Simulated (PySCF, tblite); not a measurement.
# C5H14AsGa: geometry, infrared bands and NMR shifts

What infrared bands and NMR shifts should C5H14AsGa (`C=[CH][GaH2-][AsH2+]CCC`) show?

Programs: tblite 0.8.0 and PySCF 2.14.0, with density-fitted response routines of our own. Each step states its level of theory. These are calculated values for one molecule in the gas phase, unless marked as measured. Atoms are numbered from 0 throughout.

### Step 1. Starting geometry

21 atoms, charge 0, multiplicity 1; geometry from: force field or distance geometry start.

Bonds of the start (Å): C0–C1 1.32, C1–Ga2 1.97, Ga2–As3 2.45, As3–C4 1.98, C4–C5 1.51, C5–C6 1.52, C0–H7 1.10, C0–H8 1.07, C1–H9 1.11, Ga2–H10 1.62, Ga2–H11 1.63, As3–H12 1.59, As3–H13 1.56, C4–H14 1.11, C4–H15 1.11, C5–H16 1.13, C5–H17 1.10, C6–H18 1.10, C6–H19 1.11, C6–H20 1.11.

### Step 2. Relaxing the molecule with GFN2-xTB

What the job is given:

```
{"job": {"kind": "relax", "xc": "GFN2-xTB", "basis": "xTB"}, "charge": 0, "multiplicity": 1}
C     -3.313500     0.985000    -0.369000
C     -3.259700    -0.038000     0.458100
Ga    -2.066900    -1.592000     0.210800
As     0.214700    -0.960800    -0.413800
C      0.846600     0.626300     0.590300
C      2.132500     1.152400    -0.009200
C      3.241200     0.117100     0.043700
H     -4.012500     1.786700    -0.102000
H     -2.735700     1.076900    -1.267200
H     -3.901700    -0.026400     1.359800
H     -2.050200    -2.379500     1.631100
H     -2.688500    -2.663000    -0.851400
H      1.168100    -2.137500     0.065800
H      0.398200    -0.774200    -1.952800
H      0.057600     1.410300     0.594100
H      0.984800     0.308500     1.649400
H      2.434200     2.030300     0.631900
H      2.027400     1.515800    -1.037900
H      2.819000    -0.901000    -0.032500
H      3.837900     0.198500     0.975900
H      3.857600     0.281400    -0.866000
```

Run with:

```console
$ OMP_NUM_THREADS=1 python probes_run.py task.json out
```

The driver reads the jobs from task.json and runs them one after another.

The log of the run:

```text
step      E/eV     max force
  0    -579.12575    2.106
  1    -579.34621    1.770
  2    -579.59436    1.595
  3    -579.76402    0.976
  4    -579.86616    0.765
  5    -579.94720    0.621
  6    -580.00160    0.612
  7    -580.03360    0.461
  8    -580.05450    0.342
  9    -580.06751    0.305
 10    -580.08024    0.271
 11    -580.09391    0.286
 12    -580.10936    0.276
 13    -580.12414    0.328
 14    -580.13518    0.317
 15    -580.14284    0.215
 16    -580.14916    0.196
 17    -580.15604    0.201
 18    -580.16340    0.238
 19    -580.16983    0.238
 20    -580.17444    0.184
 21    -580.17802    0.136
 22    -580.18159    0.152
 23    -580.18577    0.167
 24    -580.19079    0.227
 25    -580.19595    0.205
 26    -580.20053    0.143
 27    -580.20473    0.150
 28    -580.20889    0.151
 29    -580.21311    0.198
 30    -580.21699    0.155
 31    -580.22008    0.113
 32    -580.22275    0.115
 33    -580.22553    0.130
 34    -580.22839    0.126
 35    -580.23094    0.126
 36    -580.23317    0.128
 37    -580.23551    0.136
 38    -580.23842    0.136
 39    -580.24141    0.117
 40    -580.24321    0.115
 41    -580.24443    0.087
 42    -580.24535    0.072
 43    -580.24663    0.074
 44    -580.24739    0.063
 45    -580.24824    0.053
 46    -580.24874    0.046
 47    -580.24928    0.057
 48    -580.24989    0.071
 49    -580.25069    0.068
 50    -580.25164    0.082
 51    -580.25283    0.085
 52    -580.25436    0.098
 53    -580.25619    0.108
 54    -580.25799    0.101
 55    -580.25945    0.089
 56    -580.26057    0.074
 57    -580.26149    0.060
 58    -580.26220    0.106
 59    -580.26300    0.064
 60    -580.26384    0.064
 61    -580.26463    0.073
 62    -580.26537    0.066
 63    -580.26599    0.060
 64    -580.26649    0.052
 65    -580.26698    0.059
 66    -580.26752    0.059
 67    -580.26802    0.052
 68    -580.26842    0.046
 69    -580.26876    0.047
 70    -580.26912    0.040
 71    -580.26949    0.045
 72    -580.26983    0.038
 73    -580.27012    0.039
 74    -580.27037    0.041
 75    -580.27057    0.034
 76    -580.27072    0.032
 77    -580.27085    0.030
 78    -580.27100    0.028
 79    -580.27115    0.032
 80    -580.27125    0.028
 81    -580.27136    0.022
 82    -580.27150    0.031
 83    -580.27171    0.040
 84    -580.27197    0.049
 85    -580.27223    0.041
 86    -580.27241    0.030
 87    -580.27253    0.025
 88    -580.27265    0.027
 89    -580.27276    0.033
 90    -580.27286    0.030
 91    -580.27294    0.020
 92    -580.27300    0.017
 93    -580.27306    0.018
 94    -580.27313    0.020
 95    -580.27325    0.026
 96    -580.27344    0.032
 97    -580.27373    0.038
 98    -580.27405    0.035
 99    -580.27437    0.041
100    -580.27472    0.043
101    -580.27518    0.050
102    -580.27579    0.057
103    -580.27637    0.057
104    -580.27681    0.046
105    -580.27717    0.048
106    -580.27754    0.063
107    -580.27791    0.052
108    -580.27820    0.037
109    -580.27841    0.037
110    -580.27863    0.042
111    -580.27889    0.047
112    -580.27916    0.033
113    -580.27941    0.033
114    -580.27962    0.033
115    -580.27987    0.046
116    -580.28020    0.046
117    -580.28065    0.057
118    -580.28119    0.061
119    -580.28187    0.063
120    -580.28268    0.075
121    -580.28371    0.083
122    -580.28467    0.093
123    -580.28563    0.088
124    -580.28645    0.057
125    -580.28718    0.053
126    -580.28753    0.070
127    -580.28804    0.056
128    -580.28862    0.039
129    -580.28909    0.040
130    -580.28942    0.037
131    -580.28977    0.034
132    -580.29010    0.039
133    -580.29049    0.043
134    -580.29089    0.043
135    -580.29125    0.037
136    -580.29151    0.033
137    -580.29170    0.031
138    -580.29192    0.031
139    -580.29220    0.032
140    -580.29263    0.040
141    -580.29315    0.049
142    -580.29365    0.045
143    -580.29408    0.040
144    -580.29453    0.042
145    -580.29499    0.040
146    -580.29550    0.047
147    -580.29603    0.051
148    -580.29670    0.050
149    -580.29750    0.056
150    -580.29837    0.064
151    -580.29909    0.053
152    -580.29963    0.054
153    -580.30013    0.048
154    -580.30065    0.049
155    -580.30106    0.045
156    -580.30134    0.038
157    -580.30153    0.029
158    -580.30174    0.034
159    -580.30196    0.037
160    -580.30224    0.042
161    -580.30256    0.039
162    -580.30293    0.043
163    -580.30336    0.058
164    -580.30390    0.062
165    -580.30440    0.042
166    -580.30476    0.043
167    -580.30501    0.036
168    -580.30523    0.049
169    -580.30545    0.045
170    -580.30564    0.029
171    -580.30577    0.020
172    -580.30586    0.019
173    -580.30593    0.021
174    -580.30600    0.020
175    -580.30607    0.017
176    -580.30615    0.026
177    -580.30626    0.034
178    -580.30640    0.037
179    -580.30656    0.030
180    -580.30670    0.023
181    -580.30681    0.018
182    -580.30688    0.019
183    -580.30692    0.017
184    -580.30697    0.016
185    -580.30701    0.014
186    -580.30704    0.012
187    -580.30707    0.013
188    -580.30709    0.013
189    -580.30712    0.011
190    -580.30716    0.017
191    -580.30718    0.019
192    -580.30721    0.017
193    -580.30724    0.013
194    -580.30729    0.015
195    -580.30735    0.020
196    -580.30744    0.026
197    -580.30753    0.026
198    -580.30762    0.021
199    -580.30768    0.015
200    -580.30773    0.015
201    -580.30777    0.017
202    -580.30784    0.018
203    -580.30794    0.026
204    -580.30807    0.028
205    -580.30823    0.028
206    -580.30840    0.029
207    -580.30856    0.028
208    -580.30874    0.033
209    -580.30870    0.070
210    -580.30900    0.039
211    -580.30911    0.036
212    -580.30928    0.031
213    -580.30949    0.061
214    -580.30975    0.056
215    -580.30999    0.048
216    -580.31019    0.025
217    -580.31021    0.039
218    -580.31035    0.030
219    -580.31046    0.023
220    -580.31069    0.026
221    -580.31100    0.039
222    -580.31121    0.051
223    -580.31135    0.029
224    -580.31149    0.035
225    -580.31161    0.024
226    -580.31182    0.023
227    -580.31200    0.027
228    -580.31212    0.026
229    -580.31223    0.021
230    -580.31233    0.016
231    -580.31240    0.017
232    -580.31245    0.018
233    -580.31250    0.017
234    -580.31258    0.019
235    -580.31264    0.019
236    -580.31269    0.023
237    -580.31275    0.022
238    -580.31282    0.018
239    -580.31289    0.018
240    -580.31297    0.021
241    -580.31308    0.026
242    -580.31325    0.025
243    -580.31339    0.041
244    -580.31353    0.025
245    -580.31365    0.022
246    -580.31380    0.034
247    -580.31392    0.039
248    -580.31417    0.050
249    -580.31439    0.024
250    -580.31441    0.065
251    -580.31460    0.023
252    -580.31468    0.017
253    -580.31483    0.019
254    -580.31487    0.018
255    -580.31490    0.019
256    -580.31494    0.015
257    -580.31496    0.015
258    -580.31499    0.013
259    -580.31501    0.011
260    -580.31504    0.013
261    -580.31508    0.014
262    -580.31513    0.013
263    -580.31517    0.016
264    -580.31521    0.013
265    -580.31526    0.015
266    -580.31534    0.018
267    -580.31544    0.028
268    -580.31556    0.030
269    -580.31566    0.027
270    -580.31578    0.027
271    -580.31594    0.026
272    -580.31616    0.027
273    -580.31642    0.032
274    -580.31668    0.035
275    -580.31689    0.033
276    -580.31695    0.073
277    -580.31720    0.031
278    -580.31737    0.022
279    -580.31757    0.023
280    -580.31777    0.028
281    -580.31788    0.023
282    -580.31798    0.022
283    -580.31806    0.019
284    -580.31812    0.018
285    -580.31818    0.015
286    -580.31822    0.019
287    -580.31827    0.017
288    -580.31833    0.017
289    -580.31838    0.015
290    -580.31843    0.012
291    -580.31847    0.009
```

Wall time 4.3 s (1 thread of Arm Neoverse N1, shared host); peak memory 0.18 GiB.

The steps of the relaxation: (not every step is listed)

```
step  energy from step 0 (eV)  largest force (eV/Å)
   0                   0.0000                2.1059
   1                  -0.2205                1.7703
   2                  -0.4686                1.5946
   3                  -0.6383                0.9762
   4                  -0.7404                0.7653
   5                  -0.8214                0.6206
   6                  -0.8759                0.6118
   7                  -0.9078                0.4610
   8                  -0.9287                0.3422
  35                  -1.1052                0.1264
  62                  -1.1396                0.0663
  89                  -1.1470                0.0335
 116                  -1.1544                0.0462
 143                  -1.1683                0.0403
 170                  -1.1799                0.0292
 197                  -1.1818                0.0258
 224                  -1.1857                0.0352
 251                  -1.1889                0.0228
 278                  -1.1916                0.0220
 286                  -1.1925                0.0186
 287                  -1.1925                0.0172
 288                  -1.1926                0.0171
 289                  -1.1926                0.0154
 290                  -1.1927                0.0124
 291                  -1.1927                0.0094
```

Close pairs (by a distance rule), those that changed most:

```
   bond  before (Å)  after (Å)  change (Å)
Ga2–As3       2.448      2.724      +0.276
As3–H12       1.589      1.501      -0.088
Ga2–H11       1.631      1.563      -0.068
As3–H13       1.561      1.499      -0.062
Ga2–H10       1.624      1.576      -0.048
 C1–Ga2       1.975      2.011      +0.037
 C5–H16       1.128      1.094      -0.035
 C6–H20       1.111      1.087      -0.024
```

The end geometry stands in the next job.

(Continued in part 2 of 2.)
